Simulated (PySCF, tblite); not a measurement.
# C6H9BF2: geometry, infrared bands and NMR shifts

Wanted: the infrared bands and NMR shifts of C6H9BF2 (`BCC(C)=C=CC(F)F`), by calculation.

Computed with tblite 0.8.0 and PySCF 2.14.0, with density-fitted response routines of our own, on a single molecule in the gas phase. Atoms are numbered from 0 throughout.

## Step 1: The molecule as given

18 atoms, charge 0, multiplicity 1; geometry from: force field or distance geometry start.

Bonds of the start (Å): B0–C1 1.59, C1–C2 1.50, C2–C3 1.52, C2–C4 1.30, C4–C5 1.30, C5–C6 1.49, C6–F7 1.39, C6–F8 1.39, B0–H9 1.19, B0–H10 1.18, C1–H11 1.12, C1–H12 1.11, C3–H13 1.10, C3–H14 1.11, C3–H15 1.09, C5–H16 1.08, C6–H17 1.12.

## Step 2: Relaxing the molecule with GFN2-xTB

What the job is given:

```
{"job": {"kind": "relax", "xc": "GFN2-xTB", "basis": "xTB"}, "charge": 0, "multiplicity": 1}
B     -2.196300     0.391600     1.219100
C     -0.844700     1.112900     0.809800
C     -0.316700     0.568600    -0.484800
C     -1.006200     0.922600    -1.789500
C      0.738000    -0.189300    -0.501500
C      1.795100    -0.947800    -0.525900
C      2.235000    -1.664500     0.707700
F      2.555400    -0.751000     1.707000
F      3.353500    -2.441000     0.435500
H     -3.199600     1.027300     1.334800
H     -2.236500    -0.776000     1.390200
H     -0.112000     0.931200     1.640800
H     -1.008100     2.204800     0.744000
H     -1.875400     1.576300    -1.607100
H     -1.363300    -0.003800    -2.276500
H     -0.298300     1.443400    -2.441000
H      2.354600    -1.062200    -1.442600
H      1.416900    -2.336700     1.068600
```

Started as:

```sh
$ OMP_NUM_THREADS=1 python probes_run.py task.json out
```

This one command runs all jobs of the session in turn.

Standard output:

```text
step      E/eV     max force
  0    -761.77589    1.481
  1    -761.93915    1.394
  2    -762.07573    1.284
  3    -762.19181    1.163
  4    -762.31682    1.200
  5    -762.40080    0.971
  6    -762.49717    0.814
  7    -762.60397    0.791
  8    -762.67984    0.880
  9    -762.75855    0.893
 10    -762.83618    0.850
 11    -762.90613    0.933
 12    -762.97941    1.105
 13    -763.03884    0.863
 14    -763.09170    0.668
 15    -763.17698    0.811
 16    -763.22518    0.809
 17    -763.27713    0.554
 18    -763.30960    0.329
 19    -763.33681    0.391
 20    -763.35814    0.384
 21    -763.36963    0.245
 22    -763.38086    0.264
 23    -763.39009    0.256
 24    -763.40194    0.194
 25    -763.40765    0.196
 26    -763.41547    0.232
 27    -763.42195    0.245
 28    -763.42998    0.216
 29    -763.43716    0.217
 30    -763.44373    0.207
 31    -763.45026    0.255
 32    -763.45825    0.237
 33    -763.46725    0.247
 34    -763.47593    0.229
 35    -763.48395    0.226
 36    -763.49257    0.256
 37    -763.50279    0.227
 38    -763.51409    0.238
 39    -763.52444    0.227
 40    -763.53250    0.202
 41    -763.53752    0.348
 42    -763.54275    0.212
 43    -763.54743    0.130
 44    -763.55210    0.097
 45    -763.55343    0.096
 46    -763.55570    0.110
 47    -763.55717    0.091
 48    -763.55833    0.069
 49    -763.55912    0.072
 50    -763.55999    0.069
 51    -763.56111    0.090
 52    -763.56239    0.103
 53    -763.56350    0.087
 54    -763.56440    0.070
 55    -763.56548    0.076
 56    -763.56710    0.115
 57    -763.56909    0.130
 58    -763.57097    0.115
 59    -763.57261    0.106
 60    -763.57431    0.092
 61    -763.57644    0.113
 62    -763.57868    0.111
 63    -763.58009    0.087
 64    -763.58072    0.083
 65    -763.58134    0.067
 66    -763.58205    0.059
 67    -763.58314    0.056
 68    -763.58405    0.051
 69    -763.58481    0.053
 70    -763.58534    0.061
 71    -763.58595    0.066
 72    -763.58679    0.066
 73    -763.58774    0.073
 74    -763.58866    0.069
 75    -763.58948    0.087
 76    -763.59035    0.078
 77    -763.59130    0.085
 78    -763.59232    0.081
 79    -763.59346    0.075
 80    -763.59477    0.106
 81    -763.59602    0.102
 82    -763.59733    0.094
 83    -763.59845    0.090
 84    -763.59990    0.101
 85    -763.60073    0.069
 86    -763.60184    0.059
 87    -763.60260    0.066
 88    -763.60329    0.060
 89    -763.60401    0.078
 90    -763.60480    0.074
 91    -763.60587    0.085
 92    -763.60672    0.070
 93    -763.60790    0.069
 94    -763.60904    0.073
 95    -763.61014    0.079
 96    -763.61117    0.082
 97    -763.61228    0.133
 98    -763.61394    0.110
 99    -763.61595    0.072
100    -763.61697    0.071
101    -763.61772    0.071
102    -763.61826    0.091
103    -763.61898    0.076
104    -763.61966    0.065
105    -763.62069    0.057
106    -763.62153    0.072
107    -763.62276    0.080
108    -763.62391    0.085
109    -763.62511    0.086
110    -763.62624    0.080
111    -763.62690    0.128
112    -763.62784    0.081
113    -763.62835    0.052
114    -763.62885    0.057
115    -763.62941    0.060
116    -763.63006    0.051
117    -763.63061    0.050
118    -763.63095    0.048
119    -763.63114    0.037
120    -763.63132    0.030
121    -763.63154    0.036
122    -763.63171    0.031
123    -763.63183    0.024
124    -763.63191    0.025
125    -763.63199    0.026
126    -763.63213    0.027
127    -763.63229    0.027
128    -763.63247    0.031
129    -763.63268    0.049
130    -763.63302    0.070
131    -763.63358    0.084
132    -763.63437    0.080
133    -763.63514    0.061
134    -763.63567    0.035
135    -763.63598    0.031
136    -763.63619    0.032
137    -763.63631    0.031
138    -763.63633    0.026
139    -763.63640    0.014
140    -763.63642    0.007
```

The steps of the relaxation: (not every step is listed)

```csv
step,energy from step 0 (eV),largest force (eV/Å)
0,0.0000,1.4810
1,-0.1633,1.3944
2,-0.2998,1.2839
3,-0.4159,1.1628
4,-0.5409,1.1998
5,-0.6249,0.9712
6,-0.7213,0.8138
7,-0.8281,0.7911
8,-0.9040,0.8799
20,-1.5823,0.3842
32,-1.6824,0.2369
44,-1.7762,0.0972
56,-1.7912,0.1153
68,-1.8082,0.0510
80,-1.8189,0.1059
92,-1.8308,0.0703
104,-1.8438,0.0650
116,-1.8542,0.0512
128,-1.8566,0.0312
135,-1.8601,0.0311
136,-1.8603,0.0315
137,-1.8604,0.0314
138,-1.8604,0.0262
139,-1.8605,0.0137
140,-1.8605,0.0067
```

Close pairs (by a distance rule), those that changed most:

```csv
bond,before (Å),after (Å),change (Å)
C6–F7,1.391,1.363,-0.029
C1–H11,1.123,1.095,-0.028
C6–F8,1.389,1.361,-0.028
B0–H9,1.193,1.168,-0.025
C3–H14,1.106,1.087,-0.019
C6–H17,1.119,1.100,-0.018
C2–C3,1.518,1.502,-0.016
B0–C1,1.586,1.572,-0.014
```

The final coordinates are the input of the step that follows.

## Step 3: Infrared spectrum with GFN2-xTB

What the job is given:

```
{"job": {"kind": "ir", "xc": "GFN2-xTB", "basis": "xTB"}, "charge": 0, "multiplicity": 1}
B     -2.189432     0.750182     1.297053
C     -0.936845     1.412811     0.617509
C     -0.271699     0.601885    -0.462984
C     -1.011604     0.496601    -1.765433
C      0.873755     0.019547    -0.276641
C      2.015533    -0.568546    -0.074034
C      2.119194    -1.953509     0.487251
F      2.787745    -1.950772     1.674713
F      2.843766    -2.761344    -0.333661
H     -2.784011     1.367587     2.090983
H     -2.524703    -0.337219     1.032570
H     -0.210020     1.633513     1.405785
H     -1.213365     2.386968     0.201357
H     -2.018796     0.124769    -1.584545
H     -0.499871    -0.171024    -2.453172
H     -1.092970     1.480400    -2.227271
H      2.962746    -0.095235    -0.295453
H      1.141819    -2.430293     0.654316
```

Standard output:

```text
mode    cm-1     km/mol
  1      29.2      2.10
  2      52.9      0.32
  3      89.6      0.23
  4     104.9      0.54
  5     129.2      2.23
  6     142.1      0.17
  7     155.1      1.96
  8     219.8      2.35
  9     298.1      9.62
 10     388.0      5.04
 11     418.5     25.41
 12     427.7      2.63
 13     484.4      2.12
 14     519.5      2.25
 15     547.9      2.92
 16     606.3      0.14
 17     741.5      6.98
 18     786.8      8.42
 19     860.4    158.73
 20     883.7     48.32
 21     953.7     12.78
 22     986.8    230.98
 23     998.9     29.81
 24    1010.2     51.22
 25    1029.3     34.02
 26    1070.1     58.65
 27    1097.9     74.15
 28    1181.4      6.63
 29    1190.8     56.62
 30    1208.7      6.65
 31    1246.7     51.65
 32    1256.7     11.56
 33    1273.7     35.77
 34    1392.4      3.87
 35    1420.8     26.26
 36    1442.8     51.01
 37    1474.3      5.74
 38    1486.3      3.39
 39    2080.3     40.49
 40    2649.5     95.22
 41    2686.1    125.87
 42    2897.7     37.06
 43    2934.5     22.82
 44    2959.4     23.28
 45    3003.6     26.88
 46    3022.4     21.07
 47    3051.1     12.02
 48    3054.0     20.87
```

The strongest bands and the atoms that carry them (share of the mass-weighted mode):

```csv
cm⁻¹,km/mol,atoms
860,158.7,"H10 28 %, B0 23 %, H9 22 %, C1 12 %"
987,231.0,"C6 63 %, F7 19 %, F8 12 %"
1070,58.6,"C6 23 %, H11 20 %, H12 16 %"
1098,74.2,"C6 22 %, H12 18 %, H11 15 %, C5 13 %"
1191,56.6,"H9 35 %, H10 30 %, B0 15 %"
1247,51.6,"C1 31 %, H12 26 %, H11 17 %"
2650,95.2,"H9 48 %, H10 48 %"
2686,125.9,"H10 45 %, H9 44 %, B0 11 %"
```

## Step 4: Shielding tensors: PBE0/pcSseg-1

Same as in step 3 but for these lines:

```diff
@@ -1,2 +1,2 @@
-{"job": {"kind": "ir", "xc": "GFN2-xTB", "basis": "xTB"}, "charge": 0, "multiplicity": 1}
+{"job": {"kind": "nmr", "xc": "PBE0", "basis": "pcSseg-1"}, "charge": 0, "multiplicity": 1}
 B     -2.189432     0.750182     1.297053
```

Level: GIAO PBE0/pcSseg-1 NMR shielding, non-relativistic, gas phase.

Standard output:

```text
coarse grid: 15360 points
cycle   1  E = -457.7876093716  dE =  1.097e+00  |g| = 7.223e-01  |ddm| = 3.941e+00
cycle   2  E = -457.7230730899  dE =  6.454e-02  |g| = 9.932e-01  |ddm| = 1.193e+00
cycle   3  E = -457.8825588110  dE = -1.595e-01  |g| = 9.705e-02  |ddm| = 7.207e-01
cycle   4  E = -457.8842228066  dE = -1.664e-03  |g| = 4.779e-02  |ddm| = 1.252e-01
cycle   5  E = -457.8847363231  dE = -5.135e-04  |g| = 1.547e-02  |ddm| = 4.965e-02
cycle   6  E = -457.8847950603  dE = -5.874e-05  |g| = 3.104e-03  |ddm| = 1.826e-02
cycle   7  E = -457.8847974002  dE = -2.340e-06  |g| = 6.253e-04  |ddm| = 3.608e-03
final grid: 150016 points
cycle   8  E = -457.9506286783  dE = -5.119e-05  |g| = 8.186e-03  |ddm| = 4.716e-02
cycle   9  E = -457.9506236784  dE =  5.000e-06  |g| = 1.000e-02  |ddm| = 1.650e-02
cycle  10  E = -457.9506448540  dE = -2.118e-05  |g| = 1.278e-03  |ddm| = 8.517e-03
cycle  11  E = -457.9506451639  dE = -3.099e-07  |g| = 3.129e-04  |ddm| = 1.243e-03
cycle  12  E = -457.9506451825  dE = -1.855e-08  |g| = 1.635e-04  |ddm| = 3.883e-04
cycle  13  E = -457.9506451881  dE = -5.637e-09  |g| = 3.047e-05  |ddm| = 1.614e-04
cycle  14  E = -457.9506451883  dE = -2.071e-10  |g| = 7.754e-06  |ddm| = 3.162e-05
converged SCF energy = -457.9506451883

GIAO shielding tensors (ppm)
atom      isotropic    diamagn.    paramagn.     s11        s22        s33       span
  0 B        7.860     192.204    -184.344    -67.908    -35.577    127.066    194.974
  1 C      143.973     250.250    -106.277    114.931    152.913    164.075     49.143
  2 C       74.060     264.790    -190.730    -14.038     76.319    159.900    173.938
  3 C      163.419     246.007     -82.588    151.065    155.961    183.231     32.166
  4 C      -28.156     261.106    -289.262    -69.366    -18.219      3.117     72.484
  5 C       93.997     260.028    -166.031     23.023    111.076    147.893    124.870
  6 C       62.818     251.119    -188.301     46.919     65.515     76.020     29.101
  7 F      291.835     470.196    -178.361    181.365    326.487    367.654    186.289
  8 F      294.037     468.722    -174.684    186.749    327.956    367.408    180.659
  9 H       23.654      29.259      -5.605     16.427     26.624     27.910     11.483
 10 H       23.603      29.924      -6.321     14.403     27.907     28.499     14.095
 11 H       29.106      31.094      -1.987     23.589     29.849     33.881     10.291
 12 H       29.196      29.820      -0.623     24.330     28.840     34.419     10.089
 13 H       29.827      29.962      -0.135     26.082     28.036     35.363      9.281
 14 H       29.610      30.333      -0.722     25.456     28.357     35.017      9.561
 15 H       29.849      28.684       1.165     25.967     27.836     35.743      9.776
 16 H       26.127      30.556      -4.429     23.682     26.790     27.909      4.227
 17 H       25.398      30.962      -5.564     24.028     24.346     27.819      3.791
```

Run time: 56 s. Hardware: 1 thread of Arm Neoverse V1, shared host; peak memory 0.86 GiB.

Shifts follow as δ = σ(reference) − σ, with reference shieldings (ppm) from runs at the same level and on the same kind of geometry: 1H TMS 31.72, 13C TMS 186.9, 19F CFCl3 170.9, 11B BF3·OEt2 100.1. The references are single molecules in the gas phase, so shifts against H2O, NH3, PH3, H3PO4 or CFCl3 are not on the usual liquid scales and can be off by tens of ppm. Atoms listed in one row are averaged.

```csv
atoms,environment,σ (ppm),δ (ppm),δ scaled to CDCl3
C4,central carbon of an allene,-28.2,215.1,208.0
C6,allylic sp3 CH bonded to 2 F,62.8,124.1,119.2
C2,terminal carbon of a cumulated C=C=C unit,74.1,112.9,108.2
C5,terminal carbon of a cumulated C=C=C unit,94.0,92.9,88.8
C1,allylic sp3 CH2 bonded to B,144.0,43.0,40.0
C3,allylic methyl carbon,163.4,23.5,21.0
"H9, H10",hydrogen on a boron bonded to C,23.63,8.09,–
H17,hydrogen on an allylic sp3 CH bonded to 2 F,25.40,6.32,6.06
H16,hydrogen on a terminal carbon of a cumulated C=C=C unit,26.13,5.59,5.38
"H11, H12",hydrogen on an allylic sp3 CH2 bonded to B,29.15,2.57,2.52
"H13, H14, H15",hydrogen on an allylic methyl carbon,29.76,1.95,1.95
B0,"boron bonded to C, 2 H",7.9,92.2,–
"F7, F8",fluorine of a CF2 group,292.9,-122.0,–
```

The scaled column applies a straight-line fit of computed shieldings to shifts measured in CDCl3, and one for carbons that bear F (root-mean-square error 0.16 ppm for H, 1.9 ppm for C).

The run also stored atomic charges by several schemes (e):

```csv
atoms,Mulliken,IAO,Hirshfeld,ESP fit
B0,0.20,0.09,0.18,0.53
C1,-0.36,-0.41,-0.13,-0.45
C2,-0.41,0.00,0.01,0.34
C3,-0.15,-0.41,-0.11,-0.57
C4,0.16,-0.01,-0.01,-0.24
C5,-0.30,-0.24,-0.09,-0.26
C6,0.54,0.45,0.14,0.55
"F7, F8",-0.31,-0.31,-0.12,-0.27
```

Mayer bond orders: B0–C1 0.98, C1–C2 1.05, C2–C3 1.08, C2–C4 1.82, C4–C5 1.81, C5–C6 1.07, C6–F7 0.94, C6–F8 0.94.

The fields below are evaluated on a grid from the run's orbitals.

Frontier orbitals at PBE0/pcSseg-1, with the share of their density that lies nearest to each atom:

```csv
orbital,energy (eV),lies on
HOMO,-7.36,"C2, C4 about 32 % each"
LUMO,-1.72,"B0 53 %; H9, H10 about 15 % each; H11 6 %"
```

ELF in a plane through or near 6 of the atoms.

Values, 10 rows by 14 columns:
```
0.00 0.00 0.00 0.00 0.00 0.00 0.00 0.00 0.00 0.00 0.00 0.00 0.00 0.00
0.00 0.00 0.00 0.00 0.00 0.00 0.00 0.00 0.00 0.01 0.04 0.00 0.00 0.00
0.00 0.00 0.01 0.21 0.11 0.00 0.00 0.00 0.01 0.75 1.00 0.74 0.00 0.00
0.00 0.00 0.33 0.85 0.34 0.01 0.00 0.01 0.15 0.13 1.00 0.87 0.00 0.00
0.00 0.00 0.03 0.34 0.31 0.17 0.27 0.11 0.35 0.38 0.09 0.02 0.00 0.00
0.00 0.07 0.80 0.71 0.37 0.13 0.73 0.73 0.24 0.03 0.01 0.00 0.00 0.00
0.00 0.00 0.24 0.57 0.02 0.43 0.07 0.35 0.29 0.78 0.04 0.00 0.00 0.00
0.00 0.00 0.00 0.00 0.00 0.01 0.36 1.00 0.60 0.38 0.02 0.00 0.00 0.00
0.00 0.00 0.00 0.00 0.00 0.00 0.15 0.92 0.10 0.04 0.00 0.00 0.00 0.00
0.00 0.00 0.00 0.00 0.00 0.00 0.00 0.00 0.00 0.00 0.00 0.00 0.00 0.00
```
The map spans 13.0 Å across and 10.0 Å up, centred on the molecule. Atoms in the plane (x, y in Å): B0 (2.2, 1.4), C3 (1.2, -1.7), C6 (-2.9, 0.4), F8 (-3.9, -0.4), H9 (3.0, 2.2), H14 (0.4, -2.4).

On the surface of density 0.002 e/bohr³ the electrostatic potential runs from -1.03 V near F7 to 1.69 V near B0.

## Step 5: Outcome

```
                                                                 quantity                                      value
                                strongest single infrared mode (GFN2-xTB)                       987 cm⁻¹, 231 km/mol
                                             zero-point energy (GFN2-xTB)                              82.8 kcal/mol
                                   13C shifts against TMS (PBE0/pcSseg-1)  215.1, 124.1, 112.9, 92.9, 43.0, 23.5 ppm
   1H shifts against TMS (PBE0/pcSseg-1, means over atoms taken as alike)           8.09, 6.32, 5.59, 2.57, 1.95 ppm
                              11B shifts against BF3·OEt2 (PBE0/pcSseg-1)                                   92.2 ppm
19F shifts against CFCl3 (PBE0/pcSseg-1, means over atoms taken as alike)                                 -122.0 ppm
                                    surface potential, least and greatest                         -1.03 V and 1.69 V
```

The optimisation took 140 steps and gained 1.861 eV; among the close pairs (by a distance rule), C6–F7 changed most, from 1.391 to 1.363 Å. All 48 modes are real, so the xTB geometry is a minimum. The strongest single mode, at 987 cm⁻¹, moves mainly C6. Unscaled tight-binding wavenumbers are off by several per cent, some by more. Its intensities can rank the bands wrongly. C4 (central carbon of an allene) lies farthest downfield among carbon, at 215.1 ppm; the central sp carbon of an allene is among the most deshielded carbons of hydrocarbons. At PBE0/pcSseg-1: The widest tensor belongs to B0: span 195 ppm, with a paramagnetic part of -184 ppm. By nearest atom (PBE0/pcSseg-1), the HOMO sits on C2, C4 about 32 % each and the LUMO on B0 53 %; H9, H10 about 15 % each.
